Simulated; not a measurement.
# YBRh3: the cost of one run

Computed with an electronic-structure code (DFT PBE, scalar-relativistic, plane waves, PAW, unless a step's input says otherwise).

### 1 The system as given

It takes space group Pm-3m (No. 221, cubic). Conventional cell: a = 4.164 Å, b = 4.164 Å, c = 4.164 Å, α = 90.00°, β = 90.00°, γ = 90.00°. Y (site symmetry m-3m) is surrounded by 12 Rh at 2.94 Å. B (site symmetry m-3m) is surrounded by 6 Rh at 2.08 Å. Rh (site symmetry 4/mmm) has 2 B at 2.08 Å in its first shell of neighbours.

Structure file:

```
Y B Rh
1.0
     4.16410    0.00000    0.00000
     0.00000    4.16410    0.00000
     0.00000    0.00000    4.16410
Y B Rh
1 1 3
Direct
  0.00000 0.00000 0.00000
  0.50000 0.50000 0.50000
  0.00000 0.50000 0.50000
  0.50000 0.00000 0.50000
  0.50000 0.50000 0.00000
```

This is candidate A: structure reported for this formula (Pm-3m, No. 221).

(A quick probe on a coarse mesh, which set the mesh and smearing, is not shown.)

### 3 Coarse relaxation (candidate A)

Contents of input.yaml:

```yaml
crystal:
  lattice:
    - [4.1641, 0.0, 0.0]
    - [0.0, 4.1641, 0.0]
    - [0.0, 0.0, 4.1641]
  atoms:
    - { symbol: "Y", position: [0.0, 0.0, 0.0] }
    - { symbol: B, position: [0.5, 0.5, 0.5] }
    - { symbol: Rh, position: [0.0, 0.5, 0.5] }
    - { symbol: Rh, position: [0.5, 0.0, 0.5] }
    - { symbol: Rh, position: [0.5, 0.5, 0.0] }
basis:
  ecutwfc: 420
kpoints:
  mp_grid: { grid: [4, 4, 4] }
hamiltonian:
  xc: pbe
scf:
  occupations: { method: gaussian, width: 0.1 }
  lower_state_search: "off"
output:
  forces: true
  stress: true
  eigenvalues: true
relax:
  adjacent_minimum: "off"
  f_tol: 0.04
  max_steps: 70
  cell: { stress_tol: 0.4 }
```

Launch:

```bash
dft run input.yaml --threads 1 --pin off --max-ram 2560MiB --backend cpu --events-out ev --progress --plain --runs-dir out
```

**Question.** How long does this run take on 1 thread of Arm Neoverse V1, shared host, and how much memory does it need?

About 8.4 s, with a peak of 0.34 GiB.
